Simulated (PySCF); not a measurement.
# C₃H₇NSi: core binding energies at several levels of theory, part 3 of 4

PySCF 2.14.0. Atoms count from 0.

**7. Core-electron binding energies: HF, X2C**

Job settings and geometry (Å):

```
{"job": {"kind": "xps", "xc": "HF"}, "charge": 0, "multiplicity": 1}
C     -2.463392     0.839683     0.448685
C     -1.615129    -0.068057    -0.049784
C     -0.163644     0.081200     0.050469
N      0.646146    -0.777140    -0.420999
Si     2.388390    -0.661743    -0.349264
H     -3.546599     0.721091     0.369410
H     -2.094940     1.737592     0.956276
H     -1.967914    -0.969972    -0.559911
H      0.168696     1.008193     0.573488
H      2.915998    -1.871207     0.346678
H      2.858253     0.569151     0.375441
H      2.917695    -0.639284    -1.744205
```

Level: delta-SCF UKS HF, pcX-2 on the ionised atom, pcseg-1 elsewhere, spin-free X2C.

Log:

```text
ground state, core basis on atom 0 (C), 140 functions
  cycle   1  E = -461.53105693  |g| = 4.74e-01
  cycle   2  E = -461.59588383  |g| = 2.52e-01
  cycle   3  E = -461.61021529  |g| = 8.27e-02
  cycle   4  E = -461.61254998  |g| = 1.77e-02
  cycle   5  E = -461.61268726  |g| = 5.91e-03
  cycle   6  E = -461.61271546  |g| = 2.88e-03
  cycle   7  E = -461.61272228  |g| = 1.03e-03
  cycle   8  E = -461.61272313  |g| = 4.06e-04
  E(ground) = -461.61272313 Eh
hole in C 1s of atom 0
  cycle   1  E = -450.35041991  |g| = 1.49e+00
  cycle   2  E = -450.65969669  |g| = 8.89e-01
  cycle   3  E = -450.92464342  |g| = 1.28e-01
  cycle   4  E = -450.93385983  |g| = 4.50e-02
  cycle   5  E = -450.93545679  |g| = 2.43e-02
  cycle   6  E = -450.93683184  |g| = 1.72e-02
  cycle   7  E = -450.93761087  |g| = 1.26e-02
  cycle   8  E = -450.93840412  |g| = 1.07e-02
  cycle   9  E = -450.93940299  |g| = 9.12e-03
  cycle  10  E = -450.93992579  |g| = 8.85e-03
[... 30 cycles left out ...]
  cycle  41  E = -450.93631025  |g| = 5.34e-03
  cycle  42  E = -450.93598787  |g| = 6.01e-03
  cycle  43  E = -450.93694726  |g| = 5.33e-03
  cycle  44  E = -450.93449927  |g| = 1.16e-02
  cycle  45  E = -450.93495994  |g| = 9.77e-03
  cycle  46  E = -450.93549165  |g| = 7.69e-03
  cycle  47  E = -450.93539981  |g| = 7.96e-03
  cycle  48  E = -450.93530639  |g| = 8.39e-03
  cycle  49  E = -450.93464840  |g| = 1.10e-02
  cycle  50  E = -450.93204418  |g| = 2.14e-02
hole again with damping 0.5
  cycle   1  E = -450.35041991  |g| = 1.49e+00
  cycle   2  E = -450.65969669  |g| = 8.89e-01
  cycle   3  E = -450.92566404  |g| = 1.30e-01
  cycle   4  E = -450.93211320  |g| = 5.25e-02
  cycle   5  E = -450.93373173  |g| = 3.64e-02
  cycle   6  E = -450.93554475  |g| = 2.30e-02
  cycle   7  E = -450.93682555  |g| = 1.65e-02
  cycle   8  E = -450.93792338  |g| = 1.17e-02
  cycle   9  E = -450.93874302  |g| = 9.93e-03
  cycle  10  E = -450.93947283  |g| = 9.13e-03
[... 60 cycles left out ...]
  cycle  71  E = -450.93674524  |g| = 6.56e-03
  cycle  72  E = -450.93685305  |g| = 6.70e-03
  cycle  73  E = -450.93687083  |g| = 6.31e-03
  cycle  74  E = -450.93483566  |g| = 1.19e-02
  cycle  75  E = -450.93624577  |g| = 6.39e-03
  cycle  76  E = -450.93672624  |g| = 4.95e-03
  cycle  77  E = -450.93620778  |g| = 5.51e-03
  cycle  78  E = -450.93668530  |g| = 5.06e-03
  cycle  79  E = -450.93737460  |g| = 6.04e-03
  cycle  80  E = -450.93690294  |g| = 5.88e-03
hole again, all orbitals by overlap
  cycle   1  E = -450.35041991  |g| = 1.49e+00
  cycle   2  E = -450.65969669  |g| = 8.89e-01
  cycle   3  E = -450.92566404  |g| = 1.30e-01
  cycle   4  E = -450.93211320  |g| = 5.25e-02
  cycle   5  E = -450.93373173  |g| = 3.64e-02
  cycle   6  E = -450.93554475  |g| = 2.30e-02
  cycle   7  E = -450.93682555  |g| = 1.65e-02
  cycle   8  E = -450.93792338  |g| = 1.17e-02
  cycle   9  E = -450.93874302  |g| = 9.93e-03
  cycle  10  E = -450.93947283  |g| = 9.13e-03
[... 60 cycles left out ...]
  cycle  71  E = -450.93674524  |g| = 6.56e-03
  cycle  72  E = -450.93685305  |g| = 6.70e-03
  cycle  73  E = -450.93687083  |g| = 6.31e-03
  cycle  74  E = -450.93483566  |g| = 1.19e-02
  cycle  75  E = -450.93624577  |g| = 6.39e-03
  cycle  76  E = -450.93672624  |g| = 4.95e-03
  cycle  77  E = -450.93620778  |g| = 5.51e-03
  cycle  78  E = -450.93668530  |g| = 5.06e-03
  cycle  79  E = -450.93737460  |g| = 6.04e-03
  cycle  80  E = -450.93690294  |g| = 5.88e-03
  E(ion) = -450.93690294 Eh   <S^2> = 0.8992   hole on atom = 1.000   binding energy = 290.504 eV
ground state, core basis on atom 1 (C), 140 functions
  cycle   1  E = -461.61500220  |g| = 2.77e-02
  cycle   2  E = -461.61509557  |g| = 5.99e-03
  cycle   3  E = -461.61510392  |g| = 3.53e-03
  cycle   4  E = -461.61510705  |g| = 5.25e-04
  cycle   5  E = -461.61510727  |g| = 2.19e-04
  E(ground) = -461.61510727 Eh
hole in C 1s of atom 1
  cycle   1  E = -450.36146033  |g| = 1.50e+00
  cycle   2  E = -450.66285938  |g| = 8.81e-01
  cycle   3  E = -450.91983426  |g| = 1.43e-01
  cycle   4  E = -450.92913897  |g| = 4.75e-02
  cycle   5  E = -450.93062241  |g| = 2.35e-02
  cycle   6  E = -450.93177011  |g| = 1.83e-02
  cycle   7  E = -450.93295524  |g| = 1.48e-02
  cycle   8  E = -450.93436760  |g| = 1.31e-02
  cycle   9  E = -450.93580937  |g| = 1.08e-02
  cycle  10  E = -450.93680754  |g| = 9.76e-03
  cycle  11  E = -450.93731687  |g| = 9.50e-03
  cycle  12  E = -450.93759988  |g| = 9.38e-03
  cycle  13  E = -450.93973134  |g| = 5.96e-03
  cycle  14  E = -450.93989911  |g| = 6.22e-03
  cycle  15  E = -450.93958277  |g| = 6.20e-03
  cycle  16  E = -450.94010679  |g| = 8.74e-04
  cycle  17  E = -450.94010895  |g| = 5.28e-04
  cycle  18  E = -450.94011034  |g| = 2.06e-04
  E(ion) = -450.94011034 Eh   <S^2> = 1.2815   hole on atom = 1.000   binding energy = 290.481 eV
ground state, core basis on atom 2 (C), 140 functions
  cycle   1  E = -461.61576529  |g| = 2.92e-02
  cycle   2  E = -461.61587230  |g| = 5.86e-03
  cycle   3  E = -461.61588124  |g| = 2.46e-03
  cycle   4  E = -461.61588282  |g| = 4.58e-04
  E(ground) = -461.61588282 Eh
hole in C 1s of atom 2
  cycle   1  E = -450.30671533  |g| = 1.49e+00
  cycle   2  E = -450.56905512  |g| = 9.33e-01
  cycle   3  E = -450.85602534  |g| = 1.73e-01
  cycle   4  E = -450.86938579  |g| = 6.34e-02
  cycle   5  E = -450.87186397  |g| = 2.83e-02
  cycle   6  E = -450.87399237  |g| = 2.54e-02
  cycle   7  E = -450.87591900  |g| = 2.49e-02
  cycle   8  E = -450.87621461  |g| = 2.50e-02
  cycle   9  E = -450.87030843  |g| = 1.95e-02
  cycle  10  E = -450.86669768  |g| = 1.73e-02
[... 30 cycles left out ...]
  cycle  41  E = -450.86666414  |g| = 2.57e-03
  cycle  42  E = -450.86666344  |g| = 2.58e-03
  cycle  43  E = -450.86663799  |g| = 2.74e-03
  cycle  44  E = -450.86676536  |g| = 1.99e-03
  cycle  45  E = -450.86676584  |g| = 1.98e-03
  cycle  46  E = -450.86666886  |g| = 2.58e-03
  cycle  47  E = -450.86709064  |g| = 2.44e-03
  cycle  48  E = -450.86663463  |g| = 2.78e-03
  cycle  49  E = -450.86661748  |g| = 2.89e-03
  cycle  50  E = -450.86671845  |g| = 2.24e-03
hole again with damping 0.5
  cycle   1  E = -450.30671533  |g| = 1.49e+00
  cycle   2  E = -450.56905512  |g| = 9.33e-01
  cycle   3  E = -450.86436490  |g| = 1.01e-01
  cycle   4  E = -450.86871213  |g| = 4.93e-02
  cycle   5  E = -450.87022034  |g| = 3.64e-02
  cycle   6  E = -450.87229978  |g| = 2.70e-02
  cycle   7  E = -450.87442662  |g| = 2.52e-02
  cycle   8  E = -450.87664700  |g| = 2.52e-02
  cycle   9  E = -450.87529509  |g| = 2.44e-02
  cycle  10  E = -450.86786819  |g| = 1.67e-02
[... 60 cycles left out ...]
  cycle  71  E = -450.86670161  |g| = 2.35e-03
  cycle  72  E = -450.86663957  |g| = 2.74e-03
  cycle  73  E = -450.86668700  |g| = 2.42e-03
  cycle  74  E = -450.86666737  |g| = 2.53e-03
  cycle  75  E = -450.86664604  |g| = 2.71e-03
  cycle  76  E = -450.86715750  |g| = 2.84e-03
  cycle  77  E = -450.86658164  |g| = 3.22e-03
  cycle  78  E = -450.86670427  |g| = 2.37e-03
  cycle  79  E = -450.86670476  |g| = 2.33e-03
  cycle  80  E = -450.86674207  |g| = 2.09e-03
hole again, all orbitals by overlap
  cycle   1  E = -450.30671533  |g| = 1.49e+00
  cycle   2  E = -450.56905512  |g| = 9.33e-01
  cycle   3  E = -450.86436490  |g| = 1.01e-01
  cycle   4  E = -450.86871213  |g| = 4.93e-02
  cycle   5  E = -450.87022034  |g| = 3.64e-02
  cycle   6  E = -450.87229978  |g| = 2.70e-02
  cycle   7  E = -450.87442662  |g| = 2.52e-02
  cycle   8  E = -450.87664700  |g| = 2.52e-02
  cycle   9  E = -450.87529509  |g| = 2.44e-02
  cycle  10  E = -450.86786819  |g| = 1.67e-02
[... 60 cycles left out ...]
  cycle  71  E = -450.86670161  |g| = 2.35e-03
  cycle  72  E = -450.86663957  |g| = 2.74e-03
  cycle  73  E = -450.86668700  |g| = 2.42e-03
  cycle  74  E = -450.86666737  |g| = 2.53e-03
  cycle  75  E = -450.86664604  |g| = 2.71e-03
  cycle  76  E = -450.86715750  |g| = 2.84e-03
  cycle  77  E = -450.86658164  |g| = 3.22e-03
  cycle  78  E = -450.86670427  |g| = 2.37e-03
  cycle  79  E = -450.86670476  |g| = 2.33e-03
  cycle  80  E = -450.86674207  |g| = 2.09e-03
  E(ion) = -450.86674207 Eh   <S^2> = 1.1157   hole on atom = 1.000   binding energy = 292.499 eV
ground state, core basis on atom 3 (N), 140 functions
  cycle   1  E = -461.62842209  |g| = 3.42e-02
  cycle   2  E = -461.62854070  |g| = 1.07e-02
  cycle   3  E = -461.62855904  |g| = 5.94e-03
  cycle   4  E = -461.62856638  |g| = 4.38e-04
  E(ground) = -461.62856638 Eh
hole in N 1s of atom 3
  cycle   1  E = -446.07749317  |g| = 1.85e+00
  cycle   2  E = -446.41993262  |g| = 1.17e+00
  cycle   3  E = -446.80268989  |g| = 1.34e-01
  cycle   4  E = -446.81088185  |g| = 3.33e-02
  cycle   5  E = -446.81196387  |g| = 1.80e-02
  cycle   6  E = -446.81260952  |g| = 8.44e-03
  cycle   7  E = -446.81280054  |g| = 5.32e-03
  cycle   8  E = -446.81291112  |g| = 4.00e-03
  cycle   9  E = -446.81300558  |g| = 3.09e-03
  cycle  10  E = -446.81307147  |g| = 2.83e-03
  cycle  11  E = -446.81314257  |g| = 2.62e-03
  cycle  12  E = -446.81330140  |g| = 1.95e-03
  cycle  13  E = -446.81341879  |g| = 1.09e-03
  cycle  14  E = -446.81342180  |g| = 3.96e-04
  E(ion) = -446.81342180 Eh   <S^2> = 0.8682   hole on atom = 1.000   binding energy = 403.141 eV
ground state, core basis on atom 4 (Si), 151 functions
  cycle   1  E = -461.68313160  |g| = 7.49e-02
  cycle   2  E = -461.68337243  |g| = 1.42e-02
  cycle   3  E = -461.68339897  |g| = 8.78e-03
  cycle   4  E = -461.68341568  |g| = 1.05e-03
  cycle   5  E = -461.68341614  |g| = 3.81e-04
  E(ground) = -461.68341614 Eh
hole in Si 1s of atom 4
  cycle   1  E = -392.73644727  |g| = 4.32e+00
  cycle   2  E = -393.68419981  |g| = 1.00e+00
  cycle   3  E = -393.78176526  |g| = 9.25e-02
  cycle   4  E = -393.78457891  |g| = 2.86e-02
  cycle   5  E = -393.78505852  |g| = 8.83e-03
  cycle   6  E = -393.78515801  |g| = 4.04e-03
  cycle   7  E = -393.78519269  |g| = 2.11e-03
  cycle   8  E = -393.78520286  |g| = 8.65e-04
  cycle   9  E = -393.78520467  |g| = 5.74e-04
  cycle  10  E = -393.78520582  |g| = 4.05e-04
  E(ion) = -393.78520582 Eh   <S^2> = 0.7549   hole on atom = 1.000   binding energy = 1847.604 eV
hole in Si 2p of atom 4
  cycle   1  E = -457.44981069  |g| = 1.20e+00
  cycle   2  E = -457.73810158  |g| = 3.95e-01
  cycle   3  E = -457.76774726  |g| = 3.99e-02
  cycle   4  E = -457.76874459  |g| = 2.00e-02
  cycle   5  E = -457.76906394  |g| = 8.26e-03
  cycle   6  E = -457.76918832  |g| = 4.32e-03
  cycle   7  E = -457.76922776  |g| = 1.75e-03
  cycle   8  E = -457.76923445  |g| = 9.10e-04
  cycle   9  E = -457.76923650  |g| = 6.12e-04
  cycle  10  E = -457.76923758  |g| = 4.04e-04
  E(ion) = -457.76923758 Eh   <S^2> = 0.7595   hole on atom = 1.002   binding energy = 106.510 eV
  2p3/2 = 106.308 eV   2p1/2 = 106.902 eV
```

It took 2.9 min on 1 thread of Arm Neoverse N1, shared host; peak memory 0.55 GiB.

Diagnosis: The run did not converge. Numbers from the part that failed are no properties of the molecule.

**8. Core holes by ΔSCF: SCAN, X2C**

Same as in step 7 but for these lines:

```diff
@@ -1,2 +1,2 @@
-{"job": {"kind": "xps", "xc": "HF"}, "charge": 0, "multiplicity": 1}
+{"job": {"kind": "xps", "basis": "pcX-1"}, "charge": 0, "multiplicity": 1}
 C     -2.463392     0.839683     0.448685
```

Level: delta-SCF UKS SCAN, pcX-1 on the ionised atom, pcseg-1 elsewhere, spin-free X2C.

Log:

```text
ground state, core basis on atom 0 (C), 119 functions
  cycle   1  E = -463.17067887  |g| = 4.61e-01
  cycle   2  E = -463.02806649  |g| = 8.64e-01
  cycle   3  E = -463.20961488  |g| = 2.28e-01
  cycle   4  E = -463.22347376  |g| = 4.05e-02
  cycle   5  E = -463.22381116  |g| = 2.51e-02
  cycle   6  E = -463.22397439  |g| = 7.94e-03
  cycle   7  E = -463.22399430  |g| = 9.30e-04
  cycle   8  E = -463.22399215  |g| = 3.04e-04
  E(ground) = -463.26435360 Eh
hole in C 1s of atom 0
  cycle   1  E = -451.95721661  |g| = 1.50e+00
  cycle   2  E = -450.21218276  |g| = 2.12e+00
  cycle   3  E = -452.07855814  |g| = 9.20e-01
  cycle   4  E = -452.43870880  |g| = 4.67e-01
  cycle   5  E = -452.53053706  |g| = 1.60e-01
  cycle   6  E = -452.54186755  |g| = 5.39e-02
  cycle   7  E = -452.54331733  |g| = 1.16e-02
  cycle   8  E = -452.54344768  |g| = 6.78e-03
  cycle   9  E = -452.54352568  |g| = 5.38e-03
  cycle  10  E = -452.54361711  |g| = 3.99e-03
  cycle  11  E = -452.54372136  |g| = 2.46e-03
  cycle  12  E = -452.54375829  |g| = 1.32e-03
  cycle  13  E = -452.54376035  |g| = 6.01e-04
  cycle  14  E = -452.54376103  |g| = 3.02e-04
  E(ion) = -452.58326630 Eh   <S^2> = 0.8231   hole on atom = 1.000   binding energy = 290.647 eV
ground state, core basis on atom 1 (C), 119 functions
  cycle   1  E = -463.22346628  |g| = 5.97e-02
  cycle   2  E = -463.21989248  |g| = 1.26e-01
  cycle   3  E = -463.22427583  |g| = 1.62e-02
  cycle   4  E = -463.22433030  |g| = 9.16e-03
  cycle   5  E = -463.22434723  |g| = 3.06e-03
  cycle   6  E = -463.22434955  |g| = 6.31e-04
  cycle   7  E = -463.22435053  |g| = 1.04e-04
  E(ground) = -463.26497486 Eh
hole in C 1s of atom 1
  cycle   1  E = -451.96175499  |g| = 1.51e+00
  cycle   2  E = -449.39469335  |g| = 2.31e+00
  cycle   3  E = -452.07102546  |g| = 8.26e-01
  cycle   4  E = -452.35271424  |g| = 5.92e-01
  cycle   5  E = -452.52184608  |g| = 1.52e-01
  cycle   6  E = -452.53251320  |g| = 5.20e-02
  cycle   7  E = -452.53370205  |g| = 1.87e-02
  cycle   8  E = -452.53393641  |g| = 8.86e-03
  cycle   9  E = -452.53403693  |g| = 5.43e-03
  cycle  10  E = -452.53412084  |g| = 4.34e-03
  cycle  11  E = -452.53420783  |g| = 3.70e-03
  cycle  12  E = -452.53428610  |g| = 2.30e-03
  cycle  13  E = -452.53433324  |g| = 1.51e-03
  cycle  14  E = -452.53434932  |g| = 7.43e-04
  cycle  15  E = -452.53435364  |g| = 3.90e-04
  E(ion) = -452.57384062 Eh   <S^2> = 0.8554   hole on atom = 1.000   binding energy = 290.921 eV
ground state, core basis on atom 2 (C), 119 functions
  cycle   1  E = -463.22333343  |g| = 4.50e-02
  cycle   2  E = -463.22251217  |g| = 7.18e-02
  cycle   3  E = -463.22366114  |g| = 2.02e-02
  cycle   4  E = -463.22376365  |g| = 6.63e-03
  cycle   5  E = -463.22377429  |g| = 1.57e-03
  cycle   6  E = -463.22377625  |g| = 6.32e-04
  cycle   7  E = -463.22377655  |g| = 6.91e-05
  E(ground) = -463.26394261 Eh
hole in C 1s of atom 2
  cycle   1  E = -451.91778433  |g| = 1.51e+00
  cycle   2  E = -449.93512717  |g| = 2.27e+00
  cycle   3  E = -452.25573691  |g| = 6.23e-01
  cycle   4  E = -452.27819100  |g| = 6.03e-01
  cycle   5  E = -452.42103293  |g| = 3.35e-01
  cycle   6  E = -452.48966793  |g| = 5.32e-02
  cycle   7  E = -452.49071531  |g| = 4.00e-02
  cycle   8  E = -452.49179626  |g| = 1.08e-02
  cycle   9  E = -452.49201842  |g| = 8.27e-03
  cycle  10  E = -452.49226817  |g| = 7.02e-03
  cycle  11  E = -452.49259228  |g| = 5.31e-03
  cycle  12  E = -452.49279705  |g| = 3.10e-03
  cycle  13  E = -452.49282244  |g| = 1.55e-03
  cycle  14  E = -452.49283692  |g| = 7.16e-04
  cycle  15  E = -452.49283677  |g| = 2.75e-04
  E(ion) = -452.53112324 Eh   <S^2> = 0.9092   hole on atom = 1.000   binding energy = 292.055 eV
ground state, core basis on atom 3 (N), 119 functions
  cycle   1  E = -463.22406651  |g| = 6.25e-02
  cycle   2  E = -463.22018125  |g| = 1.43e-01
  cycle   3  E = -463.22477513  |g| = 1.63e-02
  cycle   4  E = -463.22483270  |g| = 8.50e-03
  cycle   5  E = -463.22485129  |g| = 3.13e-03
  cycle   6  E = -463.22485435  |g| = 5.71e-04
  cycle   7  E = -463.22485483  |g| = 7.03e-05
  E(ground) = -463.26350903 Eh
hole in N 1s of atom 3
  cycle   1  E = -447.65688755  |g| = 1.86e+00
  cycle   2  E = -446.32805918  |g| = 2.32e+00
  cycle   3  E = -448.11605287  |g| = 6.99e-01
  cycle   4  E = -448.20648726  |g| = 5.11e-01
  cycle   5  E = -448.37063696  |g| = 1.61e-01
  cycle   6  E = -448.38375189  |g| = 6.59e-02
  cycle   7  E = -448.38597703  |g| = 1.23e-02
  cycle   8  E = -448.38605176  |g| = 6.32e-03
  cycle   9  E = -448.38607567  |g| = 2.59e-03
  cycle  10  E = -448.38608522  |g| = 1.11e-03
  cycle  11  E = -448.38608924  |g| = 6.35e-04
  cycle  12  E = -448.38609143  |g| = 3.17e-04
  E(ion) = -448.42394020 Eh   <S^2> = 0.7820   hole on atom = 1.000   binding energy = 403.805 eV
ground state, core basis on atom 4 (Si), 131 functions
  cycle   1  E = -463.32110385  |g| = 1.86e-01
  cycle   2  E = -463.31881484  |g| = 1.09e-01
  cycle   3  E = -463.31466226  |g| = 1.65e-01
  cycle   4  E = -463.32159367  |g| = 1.25e-02
  cycle   5  E = -463.32161397  |g| = 6.80e-03
  cycle   6  E = -463.32162787  |g| = 1.18e-03
  cycle   7  E = -463.32162860  |g| = 3.10e-04
  E(ground) = -463.31996209 Eh
hole in Si 1s of atom 4
  cycle   1  E = -394.39204157  |g| = 4.35e+00
  cycle   2  E = -394.41050607  |g| = 2.12e+00
  cycle   3  E = -394.95815454  |g| = 8.52e-01
  cycle   4  E = -395.32803600  |g| = 4.46e-01
  cycle   5  E = -395.39589508  |g| = 3.11e-01
  cycle   6  E = -395.44450208  |g| = 7.45e-02
  cycle   7  E = -395.44708524  |g| = 2.93e-02
  cycle   8  E = -395.44745127  |g| = 1.61e-02
  cycle   9  E = -395.44759815  |g| = 2.43e-03
  cycle  10  E = -395.44760255  |g| = 4.28e-04
  E(ion) = -395.45397484 Eh   <S^2> = 0.7522   hole on atom = 1.000   binding energy = 1846.728 eV
hole in Si 2p of atom 4
  cycle   1  E = -459.04789169  |g| = 1.23e+00
  cycle   2  E = -458.86900467  |g| = 1.09e+00
  cycle   3  E = -459.29173694  |g| = 3.34e-01
  cycle   4  E = -459.35157909  |g| = 1.81e-01
  cycle   5  E = -459.36286662  |g| = 1.14e-01
  cycle   6  E = -459.36949592  |g| = 2.17e-02
  cycle   7  E = -459.36976914  |g| = 6.38e-03
  cycle   8  E = -459.36978077  |g| = 4.45e-03
  cycle   9  E = -459.36979157  |g| = 6.77e-04
  cycle  10  E = -459.36979255  |g| = 3.75e-04
  E(ion) = -459.37910964 Eh   <S^2> = 0.7517   hole on atom = 1.002   binding energy = 107.236 eV
  2p3/2 = 107.001 eV   2p1/2 = 107.622 eV
```

It took 51 s on 1 thread of Arm Neoverse N1, shared host; peak memory 0.55 GiB.

The holes in one table. −ε is the ground-state orbital energy:

```csv
hole,stands for,environment,ΔSCF (eV; 2p as the shell's mean),−ε (eV),⟨S²⟩
C1s on C0,C0,terminal =CH2 carbon,290.65,274.2,0.823
C1s on C1,C1,alkene CH,290.92 (doubtful),274.1,0.855
C1s on C2,C2,C=N carbon,292.05 (doubtful),275.3,0.909
N1s on N3,N3,imine nitrogen,403.81,385.4,0.782
Si1s on Si4,Si4,"silicon bonded to N, 3 H",1846.73,1793.5,0.752
Si2p on Si4,Si4,"silicon bonded to N, 3 H",107.21,96.3,0.752
```

Doubtful: the ion did not converge, its hole moved, or its ⟨S²⟩ is well above 0.75.

With the spin-orbit splitting: Si4 2p3/2 107.00, 2p1/2 107.62 eV. The table gives each 2p level as the mean over the whole 2p shell (two parts 2p3/2, one part 2p1/2), which differs a little from the single hole in the log.

[end of part 3 of 4]
